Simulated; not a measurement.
# HfGa2SeS2: what a guessed cell relaxes into, part 3 of 3

Where does this trial cell of HfGa2SeS2 go when cell and atoms are let free?

DFT PBE, scalar-relativistic, plane waves, PAW. Earlier steps stand in the parts before.

### 4 Full relaxation

The end of the coarse run is made exact in the group found at a tolerance of 0.06 Å and reduced to its primitive cell.

Contents of input.yaml:

```yaml
crystal:
  lattice:
    - [5.0152952216, 0.0, 0.0]
    - [0.0, 5.0152952216, 0.0]
    - [0.0, 0.0, 5.3196088748]
  atoms:
    - { symbol: Hf, position: [0.0, 0.0, 0.5] }
    - { symbol: Ga, position: [0.5, 0.5, 0.2569769086] }
    - { symbol: Ga, position: [0.5, 0.5, 0.7430230914] }
    - { symbol: Se, position: [0.0, 0.0, 0.0] }
    - { symbol: S, position: [0.0, 0.5, 0.0] }
    - { symbol: S, position: [0.5, 0.0, 0.0] }
basis:
  ecutwfc: 420
kpoints:
  mp_grid: { grid: [8, 8, 8] }
hamiltonian:
  xc: pbe
scf:
  occupations: { method: gaussian, width: 0.1 }
output:
  forces: true
  stress: true
  eigenvalues: true
relax:
  adjacent_minimum: "off"
  f_tol: 0.01
  max_steps: 80
  cell: { stress_tol: 0.05 }
```

Run with:

```console
$ dft run input.yaml --threads 1 --pin off --max-ram 2560MiB --backend cpu --events-out ev --progress --plain --runs-dir out
```

Standard output:

```text
Warning: RAYON_NUM_THREADS=1 ignored (pool sized by the plan → 1); use --threads N
Engine: dft, x86_64-unknown-linux-gnu
Pseudopotentials: kind: paw
Pseudopotential: Hf, paw, valence charge 26, recommended cutoff 420 eV (normal), Hf.paw
Pseudopotential: Ga, paw, valence charge 13, recommended cutoff 420 eV (normal), Ga.paw
Pseudopotential: Se, paw, valence charge 16, recommended cutoff 420 eV (normal), Se.paw
Pseudopotential: S, paw, valence charge 6, recommended cutoff 420 eV (normal), S.paw
Functional definition: PBE
  parameter kappa = 0.804
  parameter beta = 0.06672455060314922
  exchange = pbe_x(kappa = kappa, mu = beta*pi^2/3)
  correlation = pbe_c(beta = beta)
Crystal: 6 atoms, lattice volume = 133.805 Å³
Basis set: ecut = 420 eV, 2629 PW (Γ), exchange–correlation on 72×72×72 points (8 copies of the dense FFT grid, shifted against one another)
Bands: 48, of which v1, the nominal top of the filled ones, is band 40 counted from 1 (39 counted from 0)
Symmetry: 16 space group operations
Space group: P4/mmm (ITA 123), of the structure as read, at distance tolerance 5.1e-5 Å
k-points: 75 of 512
Non-local potential: Hf, projectors of the file, l = 0: 3, l = 1: 2, l = 2: 2, l = 3: 3
Non-local potential: Ga, projectors of the file, l = 0: 2, l = 1: 2, l = 2: 3, l = 3: 1
Non-local potential: Se, projectors of the file, l = 0: 2, l = 1: 2, l = 2: 3, l = 3: 1
Non-local potential: S, projectors of the file, l = 0: 2, l = 1: 2, l = 2: 2
PAW form: soft (Blöchl's): semilocal exchange-correlation on the pseudo side does not see the compensation charge
PAW one-centre angular grid: Hf, 590 points (default); XC on 64 Gauss nodes
PAW one-centre angular grid: Ga, 590 points (default); XC on 64 Gauss nodes
PAW one-centre angular grid: Se, 590 points (default); XC on 64 Gauss nodes
PAW one-centre angular grid: S, 110 points (default); XC on 64 Gauss nodes
Initial density: superposition of atomic densities (neutral atoms: chi_scale 0, normalization atom), corrected by the library's trained network
Initial wavefunctions: pseudopotential atomic-orbital guess
Functional: x = pbe(κ = 0.804, μ = 0.2195149727645171), c = pbe(β = 0.06672455060314922)
SCF iter   1: F=—  HF=-30557.955074 eV  |F-HF|=—  |Δ(HF+E_count)|=         —  Δρ=5.65e-3  dr2=9.22e-2  ethr=1.77e-3  ⟨swp⟩=5.9  Hψ=12229  notcnv=0
preconditioner: auto → Kerker (q_TF=auto, 2.504 Å⁻¹)  [metal: Δε(μ)=0.006 eV  Ē_g=12.183 eV  σ=0.100 eV  W_gap=0.03  n_scr=28 (ndim 8)  ℏωp=25.3 eV  f_vac=0.001  D(μ)=5.42/eV (n_scr^D=40)]
SCF iter   2: F=—  HF=-30557.948967 eV  |F-HF|=—  |Δ(HF+E_count)|=   6.11e-3  Δρ=3.35e-3  dr2=3.18e-2  ethr=1.15e-4  ⟨swp⟩=1.0  Hψ=4200  notcnv=0
SCF iter   3: F=—  HF=-30557.946458 eV  |F-HF|=—  |Δ(HF+E_count)|=   2.51e-3  Δρ=5.42e-4  dr2=4.91e-4  ethr=3.98e-5  ⟨swp⟩=2.0  Hψ=4729  notcnv=0
SCF iter   4: F=—  HF=-30557.945957 eV  |F-HF|=—  |Δ(HF+E_count)|=   5.01e-4  Δρ=3.75e-4  dr2=2.10e-4  ethr=6.14e-7  ⟨swp⟩=2.0  Hψ=6514  notcnv=0
SCF iter   5: F=—  HF=-30557.945993 eV  |F-HF|=—  |Δ(HF+E_count)|=   3.59e-5  Δρ=1.09e-4  dr2=2.67e-5  ethr=2.62e-7  ⟨swp⟩=2.0  Hψ=6491  notcnv=0
SCF iter   6: F=—  HF=-30557.946185 eV  |F-HF|=—  |Δ(HF+E_count)|=   1.92e-4  Δρ=3.39e-5  dr2=2.07e-6  ethr=3.34e-8  ⟨swp⟩=2.0  Hψ=6418  notcnv=0  defer=7
SCF iter   7: F=—  HF=-30557.946185 eV  |F-HF|=—  |Δ(HF+E_count)|=   3.98e-7  Δρ=2.26e-5  dr2=8.35e-7  ethr=2.59e-9  ⟨swp⟩=2.0  Hψ=6479  notcnv=0  defer=7
SCF iter   8: F=—  HF=-30557.946185 eV  |F-HF|=—  |Δ(HF+E_count)|=   5.30e-8  Δρ=9.64e-6  dr2=1.31e-7  ethr=1.04e-9  ⟨swp⟩=2.0  Hψ=5770  notcnv=0  defer=7
SCF iter   9: F=-30557.946185 eV  HF=-30557.946185 eV  |F-HF|=7.05e-9  |Δ(HF+E_count)|=   5.73e-8  Δρ=3.80e-6  dr2=3.82e-8  ethr=1.25e-10  ⟨swp⟩=8.1  Hψ=14758  notcnv=0
SCF 1 converged in 9 iterations: F = -30557.946185 eV  dr2 = 3.82e-8
relax step   1: F+E_penalty+E_count = -30557.94618493 eV  Δ(F+E_penalty+E_count) = +0.000e0 eV  max|allowed force component| = 3.416e-3 eV/Å  Δτ_max = 0.0000 Å  P = +0.557 GPa  Ω = 133.805 Å³  (9 SCF iters, dr2 threshold 1.00e-7 eV, accepted)
Crystal: 6 atoms, lattice volume = 135.492 Å³
Basis set: ecut = 420 eV, 2617 PW (Γ), exchange–correlation on 72×72×72 points (8 copies of the dense FFT grid, shifted against one another)
Initial density: handed on by an earlier stage of this run
Initial wavefunctions: those handed on with the density
iter 1 solved again at ethr=3.79e-5 eV; its pass at ethr=3.10e-3 eV (dr2=3.03e-2 eV) is discarded
SCF iter   1: F=—  HF=-30558.017490 eV  |F-HF|=—  |Δ(HF+E_count)|=         —  Δρ=2.96e-3  dr2=3.04e-2  ethr=3.79e-5  ⟨swp⟩=1.4  Hψ=18477  notcnv=0
preconditioner: auto → Kerker (q_TF=auto, 2.499 Å⁻¹)  [metal: Δε(μ)=0.002 eV  Ē_g=12.153 eV  σ=0.100 eV  W_gap=0.01  n_scr=32 (ndim 8)  ℏωp=25.1 eV  f_vac=0.001  D(μ)=5.60/eV (n_scr^D=40)]
SCF iter   2: F=—  HF=-30558.012920 eV  |F-HF|=—  |Δ(HF+E_count)|=   4.57e-3  Δρ=1.80e-3  dr2=1.44e-2  ethr=3.79e-5  ⟨swp⟩=1.0  Hψ=3600  notcnv=0
SCF iter   3: F=—  HF=-30558.009349 eV  |F-HF|=—  |Δ(HF+E_count)|=   3.57e-3  Δρ=4.97e-4  dr2=8.02e-4  ethr=1.79e-5  ⟨swp⟩=2.0  Hψ=4922  notcnv=0
SCF iter   4: F=—  HF=-30558.009210 eV  |F-HF|=—  |Δ(HF+E_count)|=   1.40e-4  Δρ=2.91e-4  dr2=1.59e-4  ethr=1.00e-6  ⟨swp⟩=2.0  Hψ=6492  notcnv=0
SCF iter   5: F=—  HF=-30558.009391 eV  |F-HF|=—  |Δ(HF+E_count)|=   1.81e-4  Δρ=1.11e-4  dr2=2.38e-5  ethr=1.99e-7  ⟨swp⟩=2.0  Hψ=6503  notcnv=0
SCF iter   6: F=—  HF=-30558.009394 eV  |F-HF|=—  |Δ(HF+E_count)|=   3.62e-6  Δρ=6.19e-5  dr2=6.74e-6  ethr=2.98e-8  ⟨swp⟩=2.0  Hψ=6549  notcnv=0
SCF iter   7: F=—  HF=-30558.009393 eV  |F-HF|=—  |Δ(HF+E_count)|=   1.29e-6  Δρ=2.45e-5  dr2=1.04e-6  ethr=8.43e-9  ⟨swp⟩=2.0  Hψ=6519  notcnv=0
SCF iter   8: F=-30558.009393 eV  HF=-30558.009393 eV  |F-HF|=2.11e-8  |Δ(HF+E_count)|=   3.86e-7  Δρ=7.32e-6  dr2=9.79e-8  ethr=7.50e-10  ⟨swp⟩=5.3  Hψ=15217  notcnv=0
SCF 2 converged in 8 iterations: F = -30558.009393 eV  dr2 = 9.79e-8
relax step   2: F+E_penalty+E_count = -30558.00939324 eV  Δ(F+E_penalty+E_count) = -6.321e-2 eV  max|allowed force component| = 4.611e-2 eV/Å  Δτ_max = 0.0092 Å  P = +0.376 GPa  Ω = 135.492 Å³  energy of the carried Pulay correction = -2.257e-4 eV  (8 SCF iters, dr2 threshold 6.00e-7 eV, accepted)
Crystal: 6 atoms, lattice volume = 137.756 Å³
Basis set: ecut = 420 eV, 2721 PW (Γ), exchange–correlation on 72×72×72 points (8 copies of the dense FFT grid, shifted against one another)
iter 1 solved again at ethr=4.63e-5 eV; its pass at ethr=3.10e-3 eV (dr2=3.70e-2 eV) is discarded
SCF iter   1: F=—  HF=-30558.032416 eV  |F-HF|=—  |Δ(HF+E_count)|=         —  Δρ=2.85e-3  dr2=3.69e-2  ethr=4.63e-5  ⟨swp⟩=1.2  Hψ=19018  notcnv=0
preconditioner: auto → Kerker (q_TF=auto, 2.492 Å⁻¹)  [metal: Δε(μ)=0.004 eV  Ē_g=12.111 eV  σ=0.100 eV  W_gap=0.02  n_scr=32 (ndim 8)  ℏωp=24.9 eV  f_vac=0.005  D(μ)=5.73/eV (n_scr^D=56)]
SCF iter   2: F=—  HF=-30558.027990 eV  |F-HF|=—  |Δ(HF+E_count)|=   4.43e-3  Δρ=1.72e-3  dr2=1.61e-2  ethr=4.61e-5  ⟨swp⟩=1.0  Hψ=3600  notcnv=0
SCF iter   3: F=—  HF=-30558.024791 eV  |F-HF|=—  |Δ(HF+E_count)|=   3.20e-3  Δρ=4.59e-4  dr2=6.68e-4  ethr=2.01e-5  ⟨swp⟩=2.0  Hψ=4320  notcnv=0
SCF iter   4: F=—  HF=-30558.024751 eV  |F-HF|=—  |Δ(HF+E_count)|=   4.00e-5  Δρ=3.50e-4  dr2=2.73e-4  ethr=8.35e-7  ⟨swp⟩=2.0  Hψ=6569  notcnv=0
SCF iter   5: F=—  HF=-30558.024862 eV  |F-HF|=—  |Δ(HF+E_count)|=   1.11e-4  Δρ=1.07e-4  dr2=2.96e-5  ethr=3.41e-7  ⟨swp⟩=2.0  Hψ=6553  notcnv=0
SCF iter   6: F=—  HF=-30558.024861 eV  |F-HF|=—  |Δ(HF+E_count)|=   1.52e-6  Δρ=6.22e-5  dr2=7.50e-6  ethr=3.70e-8  ⟨swp⟩=2.0  Hψ=6182  notcnv=0
SCF iter   7: F=—  HF=-30558.024863 eV  |F-HF|=—  |Δ(HF+E_count)|=   2.38e-6  Δρ=2.74e-5  dr2=1.54e-6  ethr=9.37e-9  ⟨swp⟩=2.1  Hψ=6633  notcnv=0
SCF iter   8: F=-30558.024863 eV  HF=-30558.024863 eV  |F-HF|=3.18e-9  |Δ(HF+E_count)|=   4.27e-7  Δρ=8.37e-6  dr2=1.56e-7  ethr=7.50e-10  ⟨swp⟩=6.5  Hψ=18268  notcnv=0
the search or the solves at the SCF's close seem to have found levels that the self-consistency loop had missed (the run counts 1). By its estimate they hold under 1e-12 electrons; where the run keeps them, the occupations were computed again with them
SCF 3 converged in 8 iterations: F = -30558.024863 eV  dr2 = 1.56e-7
relax step   3: F+E_penalty+E_count = -30558.02486342 eV  Δ(F+E_penalty+E_count) = -1.547e-2 eV  max|allowed force component| = 2.589e-2 eV/Å  Δτ_max = 0.0168 Å  P = +0.112 GPa  Ω = 137.756 Å³  energy of the carried Pulay correction = -5.388e-4 eV  (8 SCF iters, dr2 threshold 6.00e-7 eV, accepted)
[... 12 lines left out ...]
relax step   4: F+E_penalty+E_count = -30558.02491251 eV  Δ(F+E_penalty+E_count) = -4.909e-5 eV  max|allowed force component| = 4.440e-2 eV/Å  Δτ_max = 0.0031 Å  P = -0.073 GPa  Ω = 138.394 Å³  energy of the carried Pulay correction = -6.291e-4 eV  (8 SCF iters, dr2 threshold 6.71e-8 eV, accepted)
[... 11 lines left out ...]
relax step   5: F+E_penalty+E_count = -30558.02509495 eV  Δ(F+E_penalty+E_count) = -1.824e-4 eV  max|allowed force component| = 2.520e-4 eV/Å  Δτ_max = 0.0030 Å  P = -0.003 GPa  Ω = 138.257 Å³  energy of the carried Pulay correction = -6.092e-4 eV  (6 SCF iters, dr2 threshold 1.23e-7 eV, accepted)
Initial wavefunctions: pseudopotential atomic-orbital guess (no wavefunctions were taken with the density)
iter 1 solved again at ethr=6.86e-8 eV; its pass at ethr=3.10e-3 eV (dr2=5.49e-5 eV) is discarded
SCF iter   1: F=—  HF=-30558.021419 eV  |F-HF|=—  |Δ(HF+E_count)|=         —  Δρ=5.61e-4  dr2=1.05e-5  ethr=6.86e-8  ⟨swp⟩=3.0  Hψ=21947  notcnv=0
preconditioner: auto → Kerker (q_TF=auto, 2.491 Å⁻¹)  [metal: Δε(μ)=0.004 eV  Ē_g=12.098 eV  σ=0.100 eV  W_gap=0.02  n_scr=32 (ndim 8)  ℏωp=24.9 eV  f_vac=0.005  D(μ)=5.80/eV (n_scr^D=56)]
SCF iter   2: F=—  HF=-30558.024660 eV  |F-HF|=—  |Δ(HF+E_count)|=   3.24e-3  Δρ=2.85e-4  dr2=2.64e-6  ethr=1.31e-8  ⟨swp⟩=2.0  Hψ=5128  notcnv=0
SCF iter   3: F=—  HF=-30558.025651 eV  |F-HF|=—  |Δ(HF+E_count)|=   9.91e-4  Δρ=3.74e-5  dr2=8.87e-8  ethr=3.31e-9  ⟨swp⟩=2.0  Hψ=5131  notcnv=0
SCF iter   4: F=—  HF=-30558.025668 eV  |F-HF|=—  |Δ(HF+E_count)|=   1.67e-5  Δρ=3.90e-6  dr2=1.34e-8  ethr=1.11e-10  ⟨swp⟩=2.6  Hψ=6660  notcnv=0
SCF iter   5: F=—  HF=-30558.025668 eV  |F-HF|=—  |Δ(HF+E_count)|=   7.92e-8  Δρ=1.16e-6  dr2=4.33e-9  ethr=1.68e-11  ⟨swp⟩=2.0  Hψ=5837  notcnv=0
SCF iter   6: F=—  HF=-30558.025668 eV  |F-HF|=—  |Δ(HF+E_count)|=  6.88e-10  Δρ=6.63e-7  dr2=1.36e-9  ethr=5.41e-12  ⟨swp⟩=2.0  Hψ=5238  notcnv=0
SCF iter   7: F=—  HF=-30558.025668 eV  |F-HF|=—  |Δ(HF+E_count)|=  2.29e-10  Δρ=3.80e-7  dr2=3.57e-10  ethr=1.70e-12  ⟨swp⟩=2.0  Hψ=4968  notcnv=0
SCF iter   8: F=-30558.025668 eV  HF=-30558.025668 eV  |F-HF|=7.28e-12  |Δ(HF+E_count)|=  7.28e-10  Δρ=1.10e-7  dr2=3.96e-11  ethr=1.00e-12  ⟨swp⟩=3.0  Hψ=13633  notcnv=0
SCF 6 converged in 8 iterations: F = -30558.025668 eV  dr2 = 3.96e-11
relax step   6: F+E_penalty+E_count = -30558.02566776 eV  Δ(F+E_penalty+E_count) = -5.728e-4 eV  max|allowed force component| = 2.731e-4 eV/Å  Δτ_max = 0.0000 Å  P = -0.004 GPa  Ω = 138.257 Å³  stress off target by 1.03e-2 GPa  SCF on the basis re-selected at this cell (its energy is not comparable with the rows above)  (8 SCF iters)
basis re-selected at this cell: Δ(F+E_penalty+E_count) = -5.728e-4 eV, ΔP = -0.002 GPa vs the last step (what re-selecting the basis moved, of the pressure what is left beyond the Pulay correction that the steps carried, after the strain that the cell walked since its last selection, with what the two solves' SCF thresholds leave and, on support functions, any second-order correction that the steps lacked; it is no measure of the basis error at this ecutwfc). This SCF's stress stands 1.03e-2 GPa from its target on what of the cell is left free (relax.cell.stress_tol is 5.00e-2 GPa) and its largest allowed force component is 2.73e-4 eV/Å (relax.f_tol is 1.00e-2 eV/Å): within both
SCF converged after 8 iterations
Free energy (F): -30558.025668 eV
Harris-Foulkes:  -30558.025668 eV  (|F-HF|=7.28e-12)
Internal energy: -30557.996684 eV  (E = F + TS)
E sigma→0 (E₀):  -30558.011176 eV
Entropy (-TS):   -0.028984 eV (-4.831 meV/atom)
Fermi energy:    9.359755 eV
--- Per-component energies (eV) ---
  E_band       = -718.267190
  E_kinetic    = 975.377360
  E_local      = -13797.441894  (includes V_loc(G=0)·N_el)
  E_nonlocal   = -936.743685
  E_hartree    = 6433.004399
  E_xc         = -732.511563
  E_vxc        = -649.068867  (∫ρ·V_xc dr)
  E_paw        = -14008.721169  (= ΣΔE_a)
  E_vpaw       = 823.601715  (= ΣTr[D̂ρ^β])
  E_aug_tail   = -0.000891  (compensation charges beyond the density's cutoff)
  E_ewald      = -8490.959241
  E_smearing   = -0.028984  (= −TS)
  E_closure    = 0.000000  (closes the sum)
  Σ components = -30558.025668   (vs F -30558.025668, Δ=0.00e0)
--- Forces (eV/Å), atoms counted from 1 ---
  atom   1  Hf     0.00000000    -0.00000000     0.00000000
  atom   2  Ga    -0.00000000     0.00000000    -0.00027311
  atom   3  Ga     0.00000000    -0.00000000     0.00027311
  atom   4  Se    -0.00000000    -0.00000000     0.00000000
  atom   5  S      0.00000000     0.00000000     0.00000000
  atom   6  S     -0.00000000    -0.00000000     0.00000000
  max |Σ_I F_I| component: 1.68e-30 eV/Å
--- Stress (GPa, compression-positive) ---
       -0.001593      -0.000000      -0.000000
       -0.000000      -0.001593       0.000000
       -0.000000       0.000000      -0.010266
  P = ⅓ Tr σ = -0.0045 GPa (-0.045 kbar)
--- Band table (eV; the first three rows and the last of 75) ---
  k-point 0: bands = ["-54.5440", "-39.8559", "-39.8549", "-39.7330", "-39.7330", "-39.7055", "-23.1748", "-23.1748", "-23.0615", "-6.5689", "-5.8157", "-5.6063", "-5.6063", "-5.5505", "-5.4949", "-5.4602", "-5.4554", "-5.3286", "-5.3286", "-5.2089", "-4.6213", "-4.6213", "-4.5175", "-4.5034", "-4.4351", "-4.4351", "-4.4195", "-3.1390", "-2.3170", "2.3976", "2.3976", "2.9219", "3.8190", "5.9290", "5.9290", "6.9398", "6.9590", "7.1912", "8.9597", "8.9597", "9.5257", "9.7210", "10.0294", "10.4181", "11.1314", "11.7403", "11.7403", "12.8271"]
  k-point 1: bands = ["-54.5439", "-39.8559", "-39.8549", "-39.7330", "-39.7330", "-39.7057", "-23.1747", "-23.1747", "-23.0621", "-6.5345", "-5.7919", "-5.5962", "-5.5962", "-5.5480", "-5.4934", "-5.4626", "-5.4569", "-5.3397", "-5.3397", "-5.2310", "-4.6213", "-4.6213", "-4.5177", "-4.5034", "-4.4348", "-4.4348", "-4.4184", "-3.1362", "-2.2810", "2.3807", "2.3807", "2.6962", "3.8642", "5.9478", "5.9478", "6.2831", "6.8213", "7.6280", "9.0559", "9.0559", "9.4649", "9.7025", "9.7467", "11.2206", "11.4144", "11.4144", "11.8137", "12.6969"]
  k-point 2: bands = ["-54.5439", "-39.8559", "-39.8549", "-39.7330", "-39.7330", "-39.7061", "-23.1745", "-23.1745", "-23.0634", "-6.4498", "-5.7244", "-5.5673", "-5.5673", "-5.5412", "-5.4891", "-5.4689", "-5.4612", "-5.3710", "-5.3710", "-5.2944", "-4.6213", "-4.6213", "-4.5182", "-4.5034", "-4.4341", "-4.4341", "-4.4151", "-3.1293", "-2.1874", "2.2400", "2.3403", "2.3403", "3.9025", "5.4111", "5.9999", "5.9999", "6.5799", "8.0632", "9.1502", "9.2772", "9.2772", "9.8120", "10.0882", "10.8768", "10.8768", "12.2416", "12.7680", "12.7680"]
  k-point 74: bands = ["-54.5438", "-39.8559", "-39.8548", "-39.7330", "-39.7330", "-39.7067", "-23.1750", "-23.1750", "-23.0650", "-5.5219", "-5.5200", "-5.5095", "-5.5095", "-5.4905", "-5.4820", "-5.4772", "-5.4751", "-5.4719", "-5.4719", "-5.2540", "-4.6213", "-4.6213", "-4.5174", "-4.5037", "-4.4331", "-4.4331", "-4.3268", "-3.8583", "-3.8583", "1.6314", "2.9940", "3.2691", "5.3236", "5.3236", "6.4862", "6.4862", "6.7152", "7.5629", "7.6103", "9.1535", "10.0125", "10.2897", "10.4181", "10.8299", "10.8299", "11.6877", "11.6877", "12.3517"]
--- Relaxed structure (5 steps of the walk, 5 accepted, 1 SCFs on fresh bases) ---
  F+E_penalty+E_count = -30558.02566776 eV   max|allowed force component| = 2.731e-4 eV/Å   (the final SCF, on the basis selected at the relaxed cell)
  cell:  # Å, volume = 138.2569 Å³
    - [5.17367570017721, 4.367113647523704e-34, 4.921866637234611e-33]
    - [1.1921039956753896e-33, 5.17367570017721, -9.442407886537739e-35]
    - [5.020202865675322e-33, -1.0015345971335086e-34, 5.165215268041069]
  atoms:
    - { symbol: Hf, position: [-2.8483977125496917e-33, -9.115267785132476e-35, 0.5] }
    - { symbol: Ga, position: [0.5, 0.5, 0.25209470550902097] }
    - { symbol: Ga, position: [0.5, 0.5, 0.7479052944909791] }
    - { symbol: Se, position: [3.8494727552266985e-34, -2.8750844632206106e-35, -9.162221381394062e-57] }
    - { symbol: S, position: [-1.051827483448637e-34, 0.5, 1.3363823550460978e-51] }
    - { symbol: S, position: [0.5, -3.4451012089721746e-35, 0.0] }
```

It took 74 s on 1 thread of AMD EPYC 9R45 (Zen 5), shared host; peak memory 0.73 GiB.

Step by step:

```
step  E - E(step 1) (eV/cell)  largest force component (eV/Å)  pressure (GPa)  volume (Å³)
   1                   0.0000                          0.0034            0.56       133.81
   2                  -0.0632                          0.0461            0.38       135.49
   3                  -0.0787                          0.0259            0.11       137.76
   4                  -0.0787                          0.0444           -0.07       138.39
   5                  -0.0789                          0.0003            0.00       138.26
   6                  -0.0795                          0.0003            0.00       138.26
```

Step 1 is the start. Step 6 repeats the geometry before it on a plane-wave basis chosen anew for that cell, so its energy need not be comparable with the rows above.

|  | before | after | change |
| --- | --- | --- | --- |
| a (Å) | 5.015 | 5.174 | +3.2 % |
| b (Å) | 5.015 | 5.174 | +3.2 % |
| c (Å) | 5.320 | 5.165 | -2.9 % |
| volume (Å³/atom) | 22.30 | 23.04 | +3.3 % |
| shortest distance (Å) | 2.508 | 2.561 | +2.1 % |
| space group (0.01 Å) | P4/mmm | P4/mmm | same |

The run keeps the 16 symmetry operations of the start, so it could not have lowered the symmetry.

### 5 Outcome

What follows sums up all 3 parts. Changes of volume or cell count from the first structure of part 1.

```
                              quantity                                                                      value
symmetry at the end (tolerance 0.05 Å)                                               space group P4/mmm (No. 123)
                     conventional cell  a = 5.174 Å, b = 5.174 Å, c = 5.165 Å, α = 90.00°, β = 90.00°, γ = 90.00°
                                volume                                                              23.04 Å³/atom
              energy over the elements                                                              +0.43 eV/atom
                       gap on the mesh                                                               none (metal)
```

What this shows: The space group P4/mmm (No. 123) is kept, and the volume per atom grows by 18.6 % from the first guess. The formation energy is positive, so the separate elements lie lower. No finished test with a distortion of lower symmetry is shown, so the end may be a saddle point. Spin-orbit coupling is left out for Hf.
